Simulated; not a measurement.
# PaTe (CuPt type): which electronic and magnetic state is lowest, part 2 of 2

Aim: start PaTe (CuPt type) from several magnetic orders or shell fillings at one geometry and see which ends lowest. The cell was built by placing the elements on the sites of a structure type; the runs don't test whether it is the stable form.

DFT PBE, scalar-relativistic, plane waves, PAW. The steps go on from the part before.

### 4 Antiferromagnetic, doubled cell, propagation vector (0, 1/2, 1/2)

File input.yaml:

```yaml
crystal:
  lattice:
    - [2.0143287576, 1.1629732504, 4.0540353487]
    - [-2.0143287576, -1.1629732505, 8.1080706974]
    - [0.0, -4.6518930018, 8.1080706973]
  atoms:
    - { symbol: Pa, position: [0.5, 0.5, 0.0], spin: 2.0 }
    - { symbol: Te, position: [0.0, 0.0, 0.0] }
    - { symbol: Pa, position: [0.5, 0.5, 0.5], spin: -2.0 }
    - { symbol: Te, position: [0.0, 0.0, 0.5] }
basis:
  ecutwfc: 420
  ecutrho_ratio: 4
kpoints:
  mp_grid: { grid: [10, 10, 5] }
hamiltonian:
  xc: pbe
scf:
  occupations: { method: gaussian, width: 0.05 }
output:
  forces: true
  stress: true
  eigenvalues: true
  populations: true
magnetization:
  spin_polarized: true
```

On the command line:

```sh
dft run input.yaml --threads 2 --pin off --max-ram 3072MiB --backend cpu --events-out ev --progress --plain --runs-dir out
```

The log of the run (excerpt; [...] marks lines left out):

```text
Warning: RAYON_NUM_THREADS=2 ignored (pool sized by the plan → 2); use --threads N
Pa: projections on atomic orbitals take those of the free atom [Xe 4f14 5d10] 5f2 6s2 6p6 6d1 7s2, of charge +0.00 (hamiltonian.pseudopotentials.projection_atoms); the dataset's partial waves leave at most 6.5e-5 of an orbital's norm unspanned inside its sphere
band count auto-derived: 47 (N_el = 58.0; filled up to band 29; 38 by the electrons, moments and atoms)
[...]
Pseudopotentials: kind: paw
Pseudopotential: Pa, paw, valence charge 13, recommended cutoff 420 eV (normal), Pa.paw
[...]
WARN: the starting moments were not kept: the SCF closed with an absolute magnetisation of 5.4e-5 μB, where they sum to 4 μB in size (2 sites). That is at most 0.1 of that sum. Measured as dr2_m measures the in/out step, that magnetisation stands 3.5e-10 eV from none, at or under the [...]
  atom   3  Pa     0.00000000     0.00000000     0.00000000
  atom   4  Te    -0.00000000     0.00000000     0.00000000
[...]
--- Stress (GPa, compression-positive) ---
       -0.118319      -0.000004       0.000005
       -0.000004      -0.118314       0.000003
        0.000005       0.000003      -0.199529
  P = ⅓ Tr σ = -0.1454 GPa (-1.454 kbar)
--- Band table (eV; the first three rows and the last of 312) ---
[...]
--- Löwdin populations: 4 sites ---
  site symbol       q [e]    m [muB]
     0     Pa     13.5127     0.0000
     1     Te     15.4075     0.0000
     2     Pa     13.5127    -0.0000
     3     Te     15.4075    -0.0000
  spilling = 0.002751 (of n_electrons = 58.000000)
```

Run time: 1.9 min. Hardware: 2 threads of Intel Xeon Platinum 8488C (Sapphire Rapids), shared host; peak memory 1.8 GiB.

Read off: volume 28.491 Å³/atom, pressure -0.15 GPa, a metal on this mesh, no moment left.

### 5 Antiferromagnetic, doubled cell, propagation vector (1/2, 1/2, 1/2)

File input.yaml:

```yaml
crystal:
  lattice:
    - [2.0143287576, -1.1629732505, 8.1080706974]
    - [-2.0143287576, -1.1629732505, 8.1080706974]
    - [0.0, -4.6518930018, 8.1080706973]
  atoms:
    - { symbol: Pa, position: [0.5, 0.5, 0.75], spin: 2.0 }
    - { symbol: Te, position: [0.0, 0.0, 0.0] }
    - { symbol: Pa, position: [0.5, 0.5, 0.25], spin: -2.0 }
    - { symbol: Te, position: [0.0, 0.0, 0.5] }
basis:
  ecutwfc: 420
  ecutrho_ratio: 4
kpoints:
  mp_grid: { grid: [10, 10, 5] }
hamiltonian:
  xc: pbe
scf:
  occupations: { method: gaussian, width: 0.05 }
output:
  forces: true
  stress: true
  eigenvalues: true
  populations: true
magnetization:
  spin_polarized: true
```

On the command line:

```sh
dft run input.yaml --threads 2 --pin off --max-ram 3072MiB --backend cpu --events-out ev --progress --plain --runs-dir out
```

The log of the run (excerpt; [...] marks lines left out):

```text
Warning: RAYON_NUM_THREADS=2 ignored (pool sized by the plan → 2); use --threads N
Pa: projections on atomic orbitals take those of the free atom [Xe 4f14 5d10] 5f2 6s2 6p6 6d1 7s2, of charge +0.00 (hamiltonian.pseudopotentials.projection_atoms); the dataset's partial waves leave at most 6.5e-5 of an orbital's norm unspanned inside its sphere
band count auto-derived: 47 (N_el = 58.0; filled up to band 29; 38 by the electrons, moments and atoms)
[...]
[... 1 set-up line as earlier in the session ...]
[...]
--- Stress (GPa, compression-positive) ---
        0.659590       0.000000       0.000000
        0.000000       0.659590       0.000000
        0.000000       0.000000       0.481828
  P = ⅓ Tr σ = 0.6003 GPa (6.003 kbar)
--- Band table (eV; the first three rows and the last of 116) ---
[...]
--- Löwdin populations: 4 sites ---
  site symbol       q [e]    m [muB]
     0     Pa     13.4992     1.0880
     1     Te     15.4195     0.0000
     2     Pa     13.4992    -1.0880
     3     Te     15.4195     0.0000
  spilling = 0.002805 (of n_electrons = 58.000000)
```

Run time: 17 s. Hardware: 2 threads of Intel Xeon Platinum 8488C (Sapphire Rapids), shared host; peak memory 0.94 GiB.

Read off: volume 28.491 Å³/atom, pressure 0.60 GPa, a metal on this mesh, moments in the atoms' spheres Pa 0.78, -0.78 μB.

Spin moments on the atoms, as numbers (put along z; the direction is arbitrary without spin–orbit coupling):

```
atom  x (μB)  y (μB)  z (μB)
 Pa1    0.00    0.00    0.78
 Pa3    0.00    0.00   -0.78
```

### 6 Small parallel starting moments

File input.yaml:

```yaml
crystal:
  lattice:
    - [2.0143287576, 1.1629732504, 4.0540353487]
    - [-2.0143287576, 1.1629732504, 4.0540353487]
    - [0.0, -2.3259465009, 4.0540353487]
  atoms:
    - { symbol: Pa, position: [0.5, 0.5, 0.5], spin: 0.5 }
    - { symbol: Te, position: [0.0, 0.0, 0.0] }
basis:
  ecutwfc: 420
  ecutrho_ratio: 4
kpoints:
  mp_grid: { grid: [10, 10, 10] }
hamiltonian:
  xc: pbe
scf:
  occupations: { method: gaussian, width: 0.05 }
output:
  forces: true
  stress: true
  eigenvalues: true
  populations: true
magnetization:
  spin_polarized: true
```

On the command line:

```sh
dft run input.yaml --threads 2 --pin off --max-ram 3072MiB --backend cpu --events-out ev --progress --plain --runs-dir out
```

The log of the run (excerpt; [...] marks lines left out):

```text
Warning: where an SCF of this run starts from atoms to list the orders of its open shells, Pa (site 0, from 0) starts with 1.24 μB on its 5f shell, in the place of the 0.50 μB that the deck gives it: an open f shell starts with all that it can hold by Hund's first rule. To start from [...]
Warning: RAYON_NUM_THREADS=2 ignored (pool sized by the plan → 2); use --threads N
[...]
Fermi energy:    15.137280 eV
[...]
--- Forces (eV/Å), atoms counted from 1 ---
  atom   1  Pa     0.00000000     0.00000000    -0.00000000
  atom   2  Te    -0.00000000    -0.00000000    -0.00000000
[...]
--- Stress (GPa, compression-positive) ---
        0.016233       0.000000      -0.000000
        0.000000       0.016233       0.000000
       -0.000000       0.000000      -0.022311
  P = ⅓ Tr σ = 0.0034 GPa (0.034 kbar)
--- Band table (eV; the first three rows and the last of 232) ---
[... band rows left out ...]
[...]
--- Löwdin populations: 2 sites ---
  site symbol       q [e]    m [muB]
     0     Pa     13.5102     0.4012
     1     Te     15.4100    -0.0188
  spilling = 0.002750 (of n_electrons = 29.000000)
```

It took 11 s on 2 threads of Intel Xeon Platinum 8488C (Sapphire Rapids), shared host; peak memory 0.64 GiB.

This gives: volume 28.491 Å³/atom, pressure 0.00 GPa, metallic, moments in the atoms' spheres Pa 0.31 μB.

### 7 The magnetic starts side by side

Energies have the smearing extrapolated to zero.

| start | from the base state (meV/atom) | gap (eV) | pressure (GPa) | moments in spheres (μB) |
| --- | --- | --- | --- | --- |
| ferromagnetic | 0.0 | metal | 0.00 | Pa 0.31 |
| no spin polarisation | 1.3 | metal | -0.15 | none |
| antiferromagnetic, doubled cell, propagation vector (0, 0, 1/2) | 1.3 | metal | -0.15 | none |
| antiferromagnetic, doubled cell, propagation vector (0, 1/2, 1/2) | 1.3 | metal | -0.15 | none |
| antiferromagnetic, doubled cell, propagation vector (1/2, 1/2, 1/2) | -3.8 | metal | 0.60 | Pa 0.78, -0.78 |
| small parallel starting moments | 0.0 | metal | 0.00 | Pa 0.31 |

Propagation vectors are in units of the typed cell's reciprocal vectors.

### 8 Going on from the lower state: shape and atoms relaxed

File input.yaml:

```yaml
crystal:
  lattice:
    - [2.0143287576, -1.1629732506, 8.1080706974]
    - [-2.0143287576, -1.1629732506, 8.1080706974]
    - [0.0, -4.6518930019, 8.1080706973]
  atoms:
    - { symbol: Pa, position: [0.5, 0.5, 0.75], spin: 0.86 }
    - { symbol: Te, position: [0.0, 0.0, 0.0] }
    - { symbol: Pa, position: [0.5, 0.5, 0.25], spin: -0.86 }
    - { symbol: Te, position: [0.0, 0.0, 0.5] }
basis:
  ecutwfc: 420
  ecutrho_ratio: 4
kpoints:
  mp_grid: { grid: [10, 10, 5] }
hamiltonian:
  xc: pbe
scf:
  occupations: { method: gaussian, width: 0.05 }
  lower_state_search: "off"
output:
  forces: true
  stress: true
  eigenvalues: true
  populations: true
magnetization:
  spin_polarized: true
relax:
  f_tol: 0.01
  max_steps: 40
  cell: { stress_tol: 0.1, fix: [volume] }
checkpoint:
  read: start.run
  write: ck
  compress: false
  write_wavefunctions: false
  write_every: 100000
```

It reads its starting density from start.run, saved by an earlier run on this cell.

On the command line:

```sh
dft run input.yaml --threads 2 --pin off --max-ram 3072MiB --backend cpu --events-out ev --progress --plain --runs-dir out
```

The log of the run (excerpt; [...] marks lines left out):

```text
Warning: checkpoint.read: spin seed differs: saved dcdbdf947074…, current b1d2b956f4c8…; the loaded state replaces the seed-built initial guess (but the starting_ns of a DFT+U solve that opens without the state's occupation matrices), so the run may converge into the producing seed's [...]
Warning: RAYON_NUM_THREADS=2 ignored (pool sized by the plan → 2); use --threads N
[...]
    - [-4.1281405744063004e-19, -4.658301781323582, 8.085776267217966]
  atoms:
    - { symbol: Pa, position: [0.4999999999999999, 0.4999999999999999, 0.7499999999999998] }
    - { symbol: Te, position: [2.3178452223842653e-8, 2.3178452223842647e-8, -1.1589226111921327e-8] }
    - { symbol: Pa, position: [0.49999999999999994, 0.49999999999999994, 0.24999999999999994] }
    - { symbol: Te, position: [-2.3178452268624028e-8, -2.3178452268624028e-8, 0.500000011589226] }
--- Löwdin populations: 4 sites ---
  site symbol       q [e]    m [muB]
     0     Pa     13.5009     1.0841
     1     Te     15.4174    -0.0000
     2     Pa     13.5009    -1.0841
     3     Te     15.4174    -0.0000
  spilling = 0.002814 (of n_electrons = 58.000000)
```

It took 43 s on 2 threads of Intel Xeon Platinum 8488C (Sapphire Rapids), shared host; peak memory 0.99 GiB.

How the relaxation went:

```
step  energy from step 1 (meV/atom)  largest force component (eV/Å)  pressure (GPa)  volume (Å³/atom)
   1                            0.0                           0.000            0.60            28.491
   2                           -0.1                           0.000            0.64            28.491
   3                           -0.1                           0.000            0.64            28.491
```

Step 1 is the start. Step 3 repeats the geometry before it on a plane-wave basis chosen anew for the final cell, which leaves the energy as it was.

Result: volume 28.491 Å³/atom, pressure 0.64 GPa, no gap, moments in the atoms' spheres Pa 0.78, -0.78 μB.

### 9 Going on from the lower state: volume 28.612 Å³/atom

File input.yaml:

```yaml
crystal:
  lattice:
    - [2.0199536913, -1.1662208076, 8.0972001987]
    - [-2.0199536913, -1.1662208076, 8.0972001987]
    - [0.0, -4.6648832298, 8.0972001986]
  atoms:
    - { symbol: Pa, position: [0.5, 0.5, 0.75], spin: 0.86 }
    - { symbol: Te, position: [2.32e-08, 2.32e-08, -1.16e-08] }
    - { symbol: Pa, position: [0.5, 0.5, 0.25], spin: -0.86 }
    - { symbol: Te, position: [-2.32e-08, -2.32e-08, 0.5000000116] }
basis:
  ecutwfc: 420
  ecutrho_ratio: 4
kpoints:
  mp_grid: { grid: [10, 10, 5] }
hamiltonian:
  xc: pbe
scf:
  occupations: { method: gaussian, width: 0.05 }
output:
  forces: true
  stress: true
  eigenvalues: true
  populations: true
magnetization:
  spin_polarized: true
relax:
  f_tol: 0.01
  max_steps: 40
  cell: { stress_tol: 0.1, fix: [volume] }
```

On the command line:

```sh
dft run input.yaml --threads 2 --pin off --max-ram 3072MiB --backend cpu --events-out ev --progress --plain --runs-dir out
```

The log of the run (excerpt; [...] marks lines left out):

```text
Warning: where an SCF of this run starts from atoms to list the orders of its open shells, Pa (site 0, from 0) starts with 1.24 μB on its 5f shell, in the place of the 0.86 μB that the deck gives it: an open f shell starts with all that it can hold by Hund's first rule. To start from [...]
Warning: RAYON_NUM_THREADS=2 ignored (pool sized by the plan → 2); use --threads N
[...]
Pa: projections on atomic orbitals take those of the free atom [Xe 4f14 5d10] 5f2 6s2 6p6 6d1 7s2, of charge +0.00 (hamiltonian.pseudopotentials.projection_atoms); the dataset's partial waves leave at most 6.5e-5 of an orbital's norm unspanned inside its sphere
[...]
WARN: the translation (0, 0, 0.5) carries every atom to within crystal.symmetry.tolerance of an atom of its element with the starting moment reversed, but both spin channels are solved: site 1 translated lies 6.96e-8 (fractional; 5.64e-7 Å) from site 3 (counted from 0 in this solve's list [...]
  cell:  # Å, volume = 114.4480 Å³
    - [2.019953691280399, -1.166220807627034, 8.097200198702264]
    - [-2.019953691280399, -1.166220807627034, 8.097200198702264]
    - [0.0, -4.664883229860985, 8.097200198609055]
  atoms:
    - { symbol: Pa, position: [0.4999999999999998, 0.4999999999999998, 0.7499999999999999] }
    - { symbol: Te, position: [2.32e-8, 2.32e-8, -1.1600000000000001e-8] }
    - { symbol: Pa, position: [0.49999999999999994, 0.49999999999999994, 0.24999999999999994] }
    - { symbol: Te, position: [-2.3200000032197465e-8, -2.3200000032197465e-8, 0.5000000116] }
--- Löwdin populations: 4 sites ---
  site symbol       q [e]    m [muB]
     0     Pa     13.4932     1.1064
     1     Te     15.4254    -0.0000
     2     Pa     13.4932    -1.1064
     3     Te     15.4254    -0.0000
  spilling = 0.002806 (of n_electrons = 58.000000)
```

Wall time 48 s (2 threads of Intel Xeon Platinum 8488C (Sapphire Rapids), shared host); peak memory 0.84 GiB.

The steps of the relaxation:

```
step  energy from step 1 (meV/atom)  largest force component (eV/Å)  pressure (GPa)  volume (Å³/atom)
   1                            0.0                           0.000            0.29            28.612
   2                            0.0                           0.000            0.29            28.612
```

Step 1 is the start. Step 2 repeats the geometry before it on a plane-wave basis chosen anew for the final cell, which leaves the energy as it was. The run keeps the 12 symmetry operations that it found, so it can't reach a distortion that breaks them.

In short: volume 28.612 Å³/atom, pressure 0.29 GPa, metallic, moments in the atoms' spheres Pa 0.80, -0.80 μB.

### 10 Going on from the lower state: volume 28.716 Å³/atom

File input.yaml:

```yaml
crystal:
  lattice:
    - [2.022405778, -1.1676365206, 8.1070296504]
    - [-2.022405778, -1.1676365206, 8.1070296504]
    - [0.0, -4.6705460816, 8.1070296503]
  atoms:
    - { symbol: Pa, position: [0.5, 0.5, 0.75], spin: 0.88 }
    - { symbol: Te, position: [2.32e-08, 2.32e-08, -1.16e-08] }
    - { symbol: Pa, position: [0.5, 0.5, 0.25], spin: -0.88 }
    - { symbol: Te, position: [-2.32e-08, -2.32e-08, 0.5000000116] }
basis:
  ecutwfc: 420
  ecutrho_ratio: 4
kpoints:
  mp_grid: { grid: [10, 10, 5] }
hamiltonian:
  xc: pbe
scf:
  occupations: { method: gaussian, width: 0.05 }
output:
  forces: true
  stress: true
  eigenvalues: true
  populations: true
magnetization:
  spin_polarized: true
relax:
  f_tol: 0.01
  max_steps: 40
  cell: { stress_tol: 0.1, fix: [volume] }
```

On the command line:

```sh
dft run input.yaml --threads 2 --pin off --max-ram 3072MiB --backend cpu --events-out ev --progress --plain --runs-dir out
```

The log of the run (excerpt; [...] marks lines left out):

```text
Warning: where an SCF of this run starts from atoms to list the orders of its open shells, Pa (site 0, from 0) starts with 1.24 μB on its 5f shell, in the place of the 0.88 μB that the deck gives it: an open f shell starts with all that it can hold by Hund's first rule. To start from [...]
Warning: RAYON_NUM_THREADS=2 ignored (pool sized by the plan → 2); use --threads N
[...]
Pa: projections on atomic orbitals take those of the free atom [Xe 4f14 5d10] 5f2 6s2 6p6 6d1 7s2, of charge +0.00 (hamiltonian.pseudopotentials.projection_atoms); the dataset's partial waves leave at most 6.5e-5 of an orbital's norm unspanned inside its sphere
[...]
WARN: the translation (0, 0, 0.5) carries every atom to within crystal.symmetry.tolerance of an atom of its element with the starting moment reversed, but both spin channels are solved: site 1 translated lies 6.96e-8 (fractional; 5.64e-7 Å) from site 3 (counted from 0 in this solve's list [...]
  cell:  # Å, volume = 114.8653 Å³
    - [2.0252944944859963, -1.1693043218280992, 8.083919718596565]
    - [-2.0252944944859963, -1.1693043218280992, 8.083919718596565]
    - [0.0, -4.677217286567378, 8.083919718488797]
  atoms:
    - { symbol: Pa, position: [0.4999999999999998, 0.4999999999999998, 0.7500000000000002] }
    - { symbol: Te, position: [-2.2707754497564196e-7, -2.2707754497564196e-7, 1.1353877248782048e-7] }
    - { symbol: Pa, position: [0.5000000000000001, 0.5000000000000001, 0.24999999999999978] }
    - { symbol: Te, position: [2.2707754498973998e-7, 2.2707754498973998e-7, 0.49999988646122734] }
--- Löwdin populations: 4 sites ---
  site symbol       q [e]    m [muB]
     0     Pa     13.4884     1.1224
     1     Te     15.4302     0.0000
     2     Pa     13.4884    -1.1224
     3     Te     15.4302     0.0000
  spilling = 0.002808 (of n_electrons = 58.000000)
```

Run time: 60 s. Hardware: 2 threads of Intel Xeon Platinum 8488C (Sapphire Rapids), shared host; peak memory 0.82 GiB.

Step by step:

```
step  energy from step 1 (meV/atom)  largest force component (eV/Å)  pressure (GPa)  volume (Å³/atom)
   1                            0.0                           0.000            0.00            28.716
   2                           -0.1                           0.000            0.04            28.716
   3                           -0.1                           0.000            0.04            28.716
```

Step 1 is the start. Step 3 repeats the geometry before it on a plane-wave basis chosen anew for the final cell, which leaves the energy as it was.

In short: volume 28.716 Å³/atom, pressure 0.04 GPa, metallic, moments in the atoms' spheres Pa 0.81, -0.81 μB.

### 11 Summary of results

What follows sums up all 2 parts.

| quantity | value |
| --- | --- |
| lowest magnetic start | antiferromagnetic, doubled cell, propagation vector (1/2, 1/2, 1/2) |
| next in this table | 3.8 meV/atom higher |

What this shows: The lowest state comes from the start «antiferromagnetic, doubled cell, propagation vector (1/2, 1/2, 1/2)»; the next lies 3.8 meV/atom higher. At this cell, forbidding spin polarisation costs 5 meV/atom. Only a few orders and starts were tried, so a lower state isn't excluded. No U or exact exchange acts on the open f shell of Pa, so the metal holds for this level alone. Spin–orbit coupling is left out, though the cell holds Pa; in elements this heavy it can shift levels and gaps by tenths of an eV.
